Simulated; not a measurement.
# Ra2Si (antifluorite): a single-point run

The task is a single-point run on Ra2Si (antifluorite). The structure is shown as the input types it.

Method: DFT PBE, scalar-relativistic, plane waves, PAW.

1 further run of the same task is left out (it didn't finish).

## Step 1: The structure to begin with

It takes space group Fm-3m (No. 225, cubic). Conventional cell: a = 8.205 Å, b = 8.205 Å, c = 8.205 Å, α = 90.00°, β = 90.00°, γ = 90.00°. Ra (site symmetry -43m) has 4 Si at 3.55 Å as nearest neighbours. Around Si (site symmetry m-3m) lie 8 Ra at 3.55 Å.

As a file:

```cif
data_structure
_symmetry_space_group_name_H-M 'Fm-3m'
_symmetry_Int_Tables_number 225
_cell_length_a 8.2050
_cell_length_b 8.2050
_cell_length_c 8.2050
_cell_angle_alpha 90.000
_cell_angle_beta 90.000
_cell_angle_gamma 90.000
_cell_volume 552.37
loop_
_atom_site_label
_atom_site_type_symbol
_atom_site_symmetry_multiplicity
_atom_site_Wyckoff_symbol
_atom_site_fract_x
_atom_site_fract_y
_atom_site_fract_z
_atom_site_occupancy
Ra1 Ra 8 c 0.25000 0.75000 0.75000 1
Si1 Si 4 a 0.00000 0.00000 0.00000 1
```

## Step 2: Input and run

input.yaml reads:

```yaml
crystal:
  lattice:
    - [0.0, 4.1024775129, 4.1024775129]
    - [4.1024775129, 0.0, 4.1024775129]
    - [4.1024775129, 4.1024775129, 0.0]
  atoms:
    - { symbol: Ra, position: [0.25, 0.25, 0.25] }
    - { symbol: Ra, position: [0.75, 0.75, 0.75] }
    - { symbol: Si, position: [0.0, 0.0, 0.0] }
basis:
  ecutwfc: 600
  ecutrho_ratio: 5
kpoints:
  mp_grid: { grid: [8, 8, 8] }
hamiltonian:
  xc: pbe
scf:
  occupations: { method: fixed }
  max_iter: 80
output:
  forces: true
  stress: true
```

The run is started by

```console
> dft run input.yaml --threads 2 --pin off --max-ram 3072MiB --backend cpu --events-out ev --progress --plain --runs-dir out
```

Q: Will this input give a usable result? If not, why, and what should change?

The program finished normally, with warnings (band overlap at count, metallic iterate). That alone doesn't make the input a sound one.

In the input, scf.occupations.method is fixed; scf.occupations.width is missing. What could go wrong: fixed occupations where they can't hold. It still converged here, which does not make the setting sound.

The test: set scf.occupations.method to gaussian and scf.occupations.width to 0.05.

Time and hardware: of two timed runs behind this (inputs of 3 atoms), the shorter needed 5.3 s of wall time and the longer 5.4 s, on 2 threads (processor not recorded). Among them: PBE single point, 5.3 s. The program was a development build.
